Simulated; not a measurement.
**H + ClNa (NaHCl) radical: an exchange reaction of three atoms**

A grid of calculations on H + ClNa (the system H + ClNa), spin multiplicity 2, to see where the energy is lowest and how it rises around there.

The runs use an electronic-structure code; UKS PBE-D4/def2-SVPD.

## Step 1: The part H radical alone

File input.yaml:

```yaml
crystal:
  periodic: [false, false, false]
  atoms:
    - { symbol: H, position_ang: [0.0, 0.0, 0.0] }
magnetization:
  spin_polarized: true
  initial_magnetization: 1
basis:
  gaussian: { orbitals: def2-SVPD }
hamiltonian:
  xc: pbe
```

On the command line:

```sh
dft run input.yaml --threads 1 --pin off --max-ram 2560MiB --backend cpu --events-out ev --progress --plain --runs-dir out
```

Output:

```text
Warning: RAYON_NUM_THREADS=1 ignored (pool sized by the plan → 1); use --threads N
Engine: dft, x86_64-unknown-linux-gnu
Functional definition: PBE
  parameter kappa = 0.804
  parameter beta = 0.06672455060314922
  exchange = pbe_x(kappa = kappa, mu = beta*pi^2/3)
  correlation = pbe_c(beta = beta)
45 factors; their error is unknown
mean field evaluation 1: about -13.5666 eV, gradient 4.0e-1 eV
mean field evaluation 2: about -13.5686 eV, gradient 4.7e-2 eV
mean field evaluation 4: about -13.5684 eV, gradient 7.9e-5 eV
mean field -13.56837506 eV, -0.4986285866 hartree, gradient 7.7e-5 eV, S^2 0.750000; 0 other end points of the search recorded, 0 dependent functions left out
reference -13.56839901 eV, -0.4986294667 hartree; 1, 0 occupied and 7, 8 virtual orbitals, 45 factors
Total energy: -13.56839901 eV, -0.4986294667 hartree
```

It took 0.07 s on 1 thread of Intel Xeon Platinum 8488C (Sapphire Rapids), shared host; peak memory 0.076 GiB.

## Step 2: The part NaCl alone

File input.yaml:

```yaml
crystal:
  periodic: [false, false, false]
  atoms:
    - { symbol: Cl, position_ang: [0.0, 0.0, 0.0] }
    - { symbol: Na, position_ang: [2.68, 0.0, 0.0] }
basis:
  gaussian: { orbitals: def2-SVPD }
hamiltonian:
  xc: pbe
  dispersion: d4
output:
  forces: true
relax:
  f_tol: 0.003
  max_steps: 120
```

On the command line:

```sh
dft run input.yaml --threads 1 --pin off --max-ram 2560MiB --backend cpu --events-out ev --progress --plain --runs-dir out
```

Output, shortened:

```text
Warning: RAYON_NUM_THREADS=1 ignored (pool sized by the plan → 1); use --threads N
[...]
Functional definition: PBE
[...]
471 factors; their error is unknown
[...]
mean field -16926.95836690 eV, -622.0542464790 hartree, gradient 1.6e-5 eV, S^2 0.000000; 0 other end points of the search recorded, 0 dependent functions left out
[...]
reference -16926.95842103 eV, -622.0542484682 hartree; 14, 14 occupied and 31, 31 virtual orbitals, 471 factors
relax step   1: F+E_penalty+E_count = -16926.97593283 eV  Δ(F+E_penalty+E_count) = +0.000e0 eV  max|allowed force component| = 1.062e0 eV/Å  Δτ_max = 0.0000 Å  (24 SCF iters, accepted)
[...]
relax step   5: F+E_penalty+E_count = -16927.16125746 eV  Δ(F+E_penalty+E_count) = -4.483e-4 eV  max|allowed force component| = 1.156e-2 eV/Å  Δτ_max = 0.0070 Å  (24 SCF iters, accepted)
[...]
relax step   6: F+E_penalty+E_count = -16927.16126797 eV  Δ(F+E_penalty+E_count) = -1.051e-5 eV  max|allowed force component| = 7.210e-4 eV/Å  Δτ_max = 0.0009 Å  (17 SCF iters, accepted)
471 factors; their error is unknown
mean field -16927.14406077 eV, -622.0610706028 hartree, gradient 2.6e-5 eV, S^2 0.000000; 1 other end points of the search recorded, 0 dependent functions left out
[...]
reference -16927.14411767 eV, -622.0610726939 hartree; 14, 14 occupied and 31, 31 virtual orbitals, 471 factors
Total energy: -16927.16132488 eV, -622.0617050472 hartree
Atom 0 at     0.145023     0.000000     0.000000 Å, force    -0.000721    -0.000000     0.000000 eV/Å
Atom 1 at     2.534977    -0.000000    -0.000000 Å, force     0.000721    -0.000000    -0.000000 eV/Å
Dipole moment:     1.832898    -0.000000    -0.000000 e Å
```

Run time: 3.7 s. Hardware: 1 thread of Intel Xeon Platinum 8488C (Sapphire Rapids), shared host; peak memory 0.11 GiB.

Relaxation path: (the energy doesn't fall at every step)

```
step  energy from step 1 (eV)  largest force component (eV/Å)
   1                   0.0000                          1.0616
   2                  -0.1372                          0.6560
   3                  -0.1352                          0.9284
   4                  -0.1849                          0.0749
   5                  -0.1853                          0.0116
   6                  -0.1853                          0.0007
```

The bond:

```
   bond  before (Å)  after (Å)  change (Å)
Cl1–Na2       2.680      2.390      -0.290
```

## Step 3: Setting up the map

The axes are (1) distance H1–Cl2: 15 values from 1.064 to 3.064 Å; (2) distance Cl2–Na3: 15 values from 2.144 to 4.144 Å.

Nothing else is relaxed (the angle H1–Cl2–Na3 is fixed at 140 degrees). Energies count from H far from the relaxed ClNa (each part in its own basis). Points are written as (first, second).

Below, 3 of the grid's runs; all are launched alike.

## Step 4: The run at (1.223 Å, 3.960 Å)

File input.yaml:

```yaml
crystal:
  periodic: [false, false, false]
  atoms:
    - { symbol: H, position_ang: [-1.223, 0.0, 0.0] }
    - { symbol: Cl, position_ang: [0.0, 0.0, 0.0] }
    - { symbol: Na, position_ang: [3.033536, 2.545439, 0.0] }
magnetization:
  spin_polarized: true
  initial_magnetization: 1
basis:
  gaussian: { orbitals: def2-SVPD }
hamiltonian:
  xc: pbe
  dispersion: d4
output:
  forces: true
```

On the command line:

```sh
dft run input.yaml --threads 1 --pin off --max-ram 2560MiB --backend cpu --events-out ev --progress --plain --runs-dir out
```

Output, shortened:

```text
Warning: RAYON_NUM_THREADS=1 ignored (pool sized by the plan → 1); use --threads N
[...]
Functional definition: PBE
[...]
535 factors; their error is unknown
[...]
mean field -16941.03805176 eV, -622.5716653541 hartree, gradient 7.8e-6 eV, S^2 0.750029; 1 other end points of the search recorded, 0 dependent functions left out
[...]
reference -16941.03809935 eV, -622.5716671031 hartree; 15, 14 occupied and 38, 39 virtual orbitals, 535 factors
Total energy: -16941.08510886 eV, -622.5733946706 hartree
Atom 0 at    -1.223000     0.000000     0.000000 Å, force    -2.935698     0.005910     0.000000 eV/Å
Atom 1 at     0.000000     0.000000     0.000000 Å, force     2.960072     0.012160     0.000000 eV/Å
Atom 2 at     3.033536     2.545439     0.000000 Å, force    -0.024374    -0.018070     0.000000 eV/Å
Dipole moment:    -0.296150    -0.027503     0.000000 e Å
```

Wall time 1.7 s (1 thread of Intel Xeon Platinum 8488C (Sapphire Rapids), shared host); peak memory 0.13 GiB.

On the map this point reads −34 kJ/mol.

## Step 5: Point (1.334 Å, 3.270 Å)

File input.yaml:

```yaml
crystal:
  periodic: [false, false, false]
  atoms:
    - { symbol: H, position_ang: [-1.334, 0.0, 0.0] }
    - { symbol: Cl, position_ang: [0.0, 0.0, 0.0] }
    - { symbol: Na, position_ang: [2.504965, 2.101915, 0.0] }
magnetization:
  spin_polarized: true
  initial_magnetization: 1
basis:
  gaussian: { orbitals: def2-SVPD }
hamiltonian:
  xc: pbe
  dispersion: d4
output:
  forces: true
```

On the command line:

```sh
dft run input.yaml --threads 1 --pin off --max-ram 2560MiB --backend cpu --events-out ev --progress --plain --runs-dir out
```

Output, shortened:

```text
Warning: RAYON_NUM_THREADS=1 ignored (pool sized by the plan → 1); use --threads N
[...]
Functional definition: PBE
[...]
535 factors; their error is unknown
[...]
mean field -16941.15428885 eV, -622.5759369884 hartree, gradient 1.2e-5 eV, S^2 0.750121; 0 other end points of the search recorded, 0 dependent functions left out
[...]
reference -16941.15433569 eV, -622.5759387099 hartree; 15, 14 occupied and 38, 39 virtual orbitals, 535 factors
Total energy: -16941.21195850 eV, -622.5780563091 hartree
Atom 0 at    -1.334000     0.000000     0.000000 Å, force     0.399787    -0.012846    -0.000000 eV/Å
Atom 1 at     0.000000     0.000000     0.000000 Å, force    -0.419099     0.003483     0.000000 eV/Å
Atom 2 at     2.504965     2.101915     0.000000 Å, force     0.019312     0.009363    -0.000000 eV/Å
Dipole moment:    -0.285050     0.032427    -0.000000 e Å
```

It took 1.6 s on 1 thread of Intel Xeon Platinum 8488C (Sapphire Rapids), shared host; peak memory 0.13 GiB.

Energy on the map's scale: −47 kJ/mol.

## Step 6: Grid point (1.334 Å, 2.303 Å)

input.yaml, as its differences from that of step 5:

```diff
@@ -5,3 +5,3 @@
     - { symbol: Cl, position_ang: [0.0, 0.0, 0.0] }
-    - { symbol: Na, position_ang: [2.504965, 2.101915, 0.0] }
+    - { symbol: Na, position_ang: [1.7642, 1.48034, 0.0] }
 magnetization:
```

On the command line:

```sh
dft run input.yaml --threads 1 --pin off --max-ram 2560MiB --backend cpu --events-out ev --progress --plain --runs-dir out
```

Output, shortened:

```text
Warning: RAYON_NUM_THREADS=1 ignored (pool sized by the plan → 1); use --threads N
[...]
Functional definition: PBE
[...]
535 factors; their error is unknown
[...]
mean field -16940.75540176 eV, -622.5612781582 hartree, gradient 8.9e-5 eV, S^2 0.750565; 1 other end points of the search recorded, 0 dependent functions left out
[...]
reference -16940.75544669 eV, -622.5612798093 hartree; 15, 14 occupied and 38, 39 virtual orbitals, 535 factors
Total energy: -16940.78692224 eV, -622.5624365144 hartree
Atom 0 at    -1.334000     0.000000     0.000000 Å, force    -0.783243     0.013332    -0.000000 eV/Å
Atom 1 at     0.000000     0.000000     0.000000 Å, force    -0.625441    -1.205438     0.000000 eV/Å
Atom 2 at     1.764200     1.480340     0.000000 Å, force     1.408684     1.192106    -0.000000 eV/Å
Dipole moment:    -0.265982     0.081676     0.000000 e Å
```

Wall time 1.8 s (1 thread of Intel Xeon Platinum 8488C (Sapphire Rapids), shared host); peak memory 0.13 GiB.

On the map this point reads −6 kJ/mol.

## Step 7: All points together

225 points were computed. Energies in kJ/mol, from H far from the relaxed ClNa (each part in its own basis):

| distance Cl2–Na3 (Å) ↓, distance H1–Cl2 (Å) → | 1.064 | 1.129 | 1.223 | 1.334 | 1.456 | 1.588 | 1.729 | 1.876 | 2.030 | 2.190 | 2.355 | 2.526 | 2.701 | 2.880 | 3.064 |
| --- | --- | --- | --- | --- | --- | --- | --- | --- | --- | --- | --- | --- | --- | --- | --- |
| 4.144 | 85 | 15 | −34 | −43 | −21 | 17 | 55 | 89 | 117 | 138 | 153 | 163 | 169 | 172 | 174 |
| 3.960 | 85 | 15 | −34 | −44 | −23 | 13 | 50 | 82 | 108 | 128 | 141 | 149 | 154 | 157 | 158 |
| 3.781 | 84 | 15 | −35 | −45 | −25 | 9 | 44 | 74 | 98 | 115 | 127 | 134 | 138 | 140 | 141 |
| 3.606 | 85 | 15 | −35 | −46 | −27 | 5 | 37 | 65 | 87 | 102 | 112 | 117 | 120 | 121 | 122 |
| 3.435 | 85 | 15 | −35 | −46 | −29 | 0 | 30 | 55 | 74 | 87 | 95 | 99 | 101 | 102 | 103 |
| 3.270 | 86 | 16 | −34 | −47 | −31 | −4 | 22 | 45 | 61 | 71 | 77 | 80 | 82 | 83 | 84 |
| 3.110 | 89 | 19 | −32 | −45 | −32 | −8 | 15 | 34 | 48 | 56 | 60 | 62 | 63 | 64 | 65 |
| 2.956 | 93 | 22 | −29 | −44 | −33 | −12 | 8 | 24 | 34 | 40 | 43 | 44 | 45 | 46 | 46 |
| 2.809 | 97 | 26 | −26 | −42 | −33 | −16 | 1 | 14 | 21 | 25 | 26 | 27 | 27 | 28 | 28 |
| 2.668 | 103 | 32 | −21 | −38 | −32 | −18 | −5 | 5 | 9 | 11 | 11 | 12 | 12 | 13 | 13 |
| 2.536 | 112 | 41 | −13 | −32 | −28 | −17 | −7 | −1 | 1 | 1 | 1 | 1 | 1 | 1 | 2 |
| 2.414 | 125 | 53 | −1 | −21 | −20 | −12 | −5 | −2 | −2 | −3 | −4 | −4 | −4 | −4 | −3 |
| 2.303 | 142 | 71 | 16 | −6 | −7 | −2 | 3 | 4 | 3 | 1 | −1 | −1 | −2 | −1 | −1 |
| 2.209 | 165 | 93 | 38 | 15 | 12 | 15 | 17 | 17 | 14 | 11 | 10 | 9 | 9 | 9 | 9 |
| 2.144 | 185 | 114 | 58 | 35 | 30 | 32 | 33 | 31 | 28 | 25 | 23 | 22 | 22 | 22 | 22 |

The dipole moment (D) at each point:

```csv
"distance Cl2–Na3 (Å) ↓, distance H1–Cl2 (Å) →",1.064,1.129,1.223,1.334,1.456,1.588,1.729,1.876,2.030,2.190,2.355,2.526,2.701,2.880,3.064
4.144,1.3,1.3,1.4,1.2,0.9,2.2,4.7,7.1,9.3,11.1,12.6,13.6,14.3,14.8,15.0
3.960,1.4,1.4,1.4,1.3,0.9,2.4,4.8,7.2,9.3,11.1,12.5,13.6,14.2,14.6,14.7
3.781,1.6,1.6,1.5,1.3,1.0,2.5,4.9,7.2,9.3,11.1,12.5,13.5,14.0,14.2,14.2
3.606,1.7,1.7,1.6,1.3,1.0,2.7,5.0,7.3,9.4,11.1,12.4,13.3,13.6,13.7,13.7
3.435,1.9,1.9,1.7,1.4,1.1,2.8,5.2,7.4,9.4,11.1,12.3,12.9,13.1,13.1,13.1
3.270,2.1,2.0,1.9,1.4,1.1,3.0,5.3,7.5,9.4,11.0,12.0,12.5,12.6,12.5,12.5
3.110,2.3,2.2,2.0,1.4,1.2,3.1,5.4,7.6,9.5,10.9,11.7,12.0,12.0,11.9,11.9
2.956,2.5,2.4,2.1,1.4,1.3,3.2,5.5,7.6,9.5,10.7,11.3,11.4,11.4,11.3,11.2
2.809,2.7,2.6,2.2,1.4,1.4,3.4,5.6,7.7,9.4,10.4,10.8,10.9,10.8,10.7,10.6
2.668,2.9,2.8,2.3,1.4,1.5,3.5,5.7,7.8,9.3,10.1,10.4,10.3,10.2,10.1,10.1
2.536,3.1,2.9,2.4,1.4,1.6,3.6,5.8,7.8,9.1,9.7,9.9,9.8,9.7,9.6,9.6
2.414,3.2,3.0,2.5,1.4,1.6,3.7,5.9,7.7,8.9,9.4,9.4,9.3,9.2,9.1,9.1
2.303,3.3,3.1,2.5,1.3,1.7,3.8,5.9,7.7,8.7,9.0,9.0,8.9,8.8,8.7,8.7
2.209,3.3,3.1,2.5,1.3,1.7,3.8,5.9,7.6,8.5,8.7,8.7,8.6,8.5,8.4,8.3
2.144,3.4,3.1,2.5,1.3,1.7,3.8,5.9,7.5,8.3,8.5,8.4,8.3,8.2,8.1,8.1
```

The ⟨S²⟩ (ħ²) at each point:

| distance Cl2–Na3 (Å) ↓, distance H1–Cl2 (Å) → | 1.064 | 1.129 | 1.223 | 1.334 | 1.456 | 1.588 | 1.729 | 1.876 | 2.030 | 2.190 | 2.355 | 2.526 | 2.701 | 2.880 | 3.064 |
| --- | --- | --- | --- | --- | --- | --- | --- | --- | --- | --- | --- | --- | --- | --- | --- |
| 4.144 | 0.750 | 0.750 | 0.750 | 0.750 | 0.750 | 0.751 | 0.754 | 0.761 | 0.774 | 0.794 | 0.814 | 0.824 | 0.819 | 0.802 | 0.783 |
| 3.960 | 0.750 | 0.750 | 0.750 | 0.750 | 0.750 | 0.751 | 0.755 | 0.762 | 0.774 | 0.790 | 0.802 | 0.803 | 0.790 | 0.772 | 0.759 |
| 3.781 | 0.750 | 0.750 | 0.750 | 0.750 | 0.750 | 0.751 | 0.755 | 0.762 | 0.773 | 0.785 | 0.791 | 0.785 | 0.771 | 0.759 | 0.753 |
| 3.606 | 0.750 | 0.750 | 0.750 | 0.750 | 0.750 | 0.752 | 0.755 | 0.762 | 0.771 | 0.780 | 0.780 | 0.771 | 0.760 | 0.754 | 0.752 |
| 3.435 | 0.750 | 0.750 | 0.750 | 0.750 | 0.750 | 0.752 | 0.756 | 0.762 | 0.770 | 0.774 | 0.771 | 0.762 | 0.755 | 0.752 | 0.751 |
| 3.270 | 0.750 | 0.750 | 0.750 | 0.750 | 0.751 | 0.752 | 0.756 | 0.762 | 0.768 | 0.769 | 0.764 | 0.757 | 0.753 | 0.751 | 0.751 |
| 3.110 | 0.750 | 0.750 | 0.750 | 0.750 | 0.751 | 0.753 | 0.756 | 0.761 | 0.765 | 0.764 | 0.759 | 0.754 | 0.752 | 0.751 | 0.750 |
| 2.956 | 0.750 | 0.750 | 0.750 | 0.750 | 0.751 | 0.753 | 0.757 | 0.761 | 0.763 | 0.760 | 0.756 | 0.753 | 0.752 | 0.751 | 0.750 |
| 2.809 | 0.750 | 0.750 | 0.750 | 0.750 | 0.751 | 0.753 | 0.757 | 0.760 | 0.760 | 0.758 | 0.754 | 0.752 | 0.751 | 0.751 | 0.750 |
| 2.668 | 0.750 | 0.750 | 0.750 | 0.750 | 0.751 | 0.753 | 0.757 | 0.759 | 0.758 | 0.756 | 0.753 | 0.752 | 0.751 | 0.751 | 0.750 |
| 2.536 | 0.750 | 0.750 | 0.750 | 0.750 | 0.751 | 0.754 | 0.756 | 0.758 | 0.757 | 0.754 | 0.753 | 0.752 | 0.751 | 0.751 | 0.750 |
| 2.414 | 0.750 | 0.750 | 0.750 | 0.750 | 0.752 | 0.754 | 0.756 | 0.757 | 0.756 | 0.754 | 0.752 | 0.751 | 0.751 | 0.751 | 0.750 |
| 2.303 | 0.750 | 0.750 | 0.750 | 0.751 | 0.752 | 0.754 | 0.756 | 0.756 | 0.755 | 0.753 | 0.752 | 0.751 | 0.751 | 0.750 | 0.750 |
| 2.209 | 0.750 | 0.750 | 0.750 | 0.751 | 0.752 | 0.754 | 0.756 | 0.756 | 0.754 | 0.753 | 0.752 | 0.751 | 0.751 | 0.750 | 0.750 |
| 2.144 | 0.750 | 0.750 | 0.750 | 0.751 | 0.752 | 0.754 | 0.755 | 0.755 | 0.754 | 0.753 | 0.752 | 0.751 | 0.751 | 0.750 | 0.750 |


## Step 8: Results

```
               quantity                                                                                  value
           lowest point                                                         (1.334 Å, 3.270 Å), −47 kJ/mol
 highest computed point                                        (1.064 Å, 2.144 Å), 232 kJ/mol above the lowest
      dipole moment (D)       0.9 at (1.456 Å, 4.144 Å) to 15.0 at (3.064 Å, 4.144 Å); 1.4 at the lowest point
              ⟨S²⟩ (ħ²)  0.750 at (1.064 Å, 2.303 Å) to 0.824 at (2.526 Å, 4.144 Å); 0.750 at the lowest point
time for the whole task                                                        10 min on 1 thread, shared host
```

What this shows: The lowest computed point is at (1.334 Å, 3.270 Å), −47 kJ/mol from H far from the relaxed ClNa (each part in its own basis). The highest computed point, (1.064 Å, 2.144 Å), lies 232 kJ/mol above the lowest. Two valleys reach the map's edge, at (1.334 Å, 4.144 Å) and at (3.064 Å, 2.414 Å). On the interpolated surface the pass between them lies about 43 kJ/mol above the first of these points and 2.4 kJ/mol above the second.
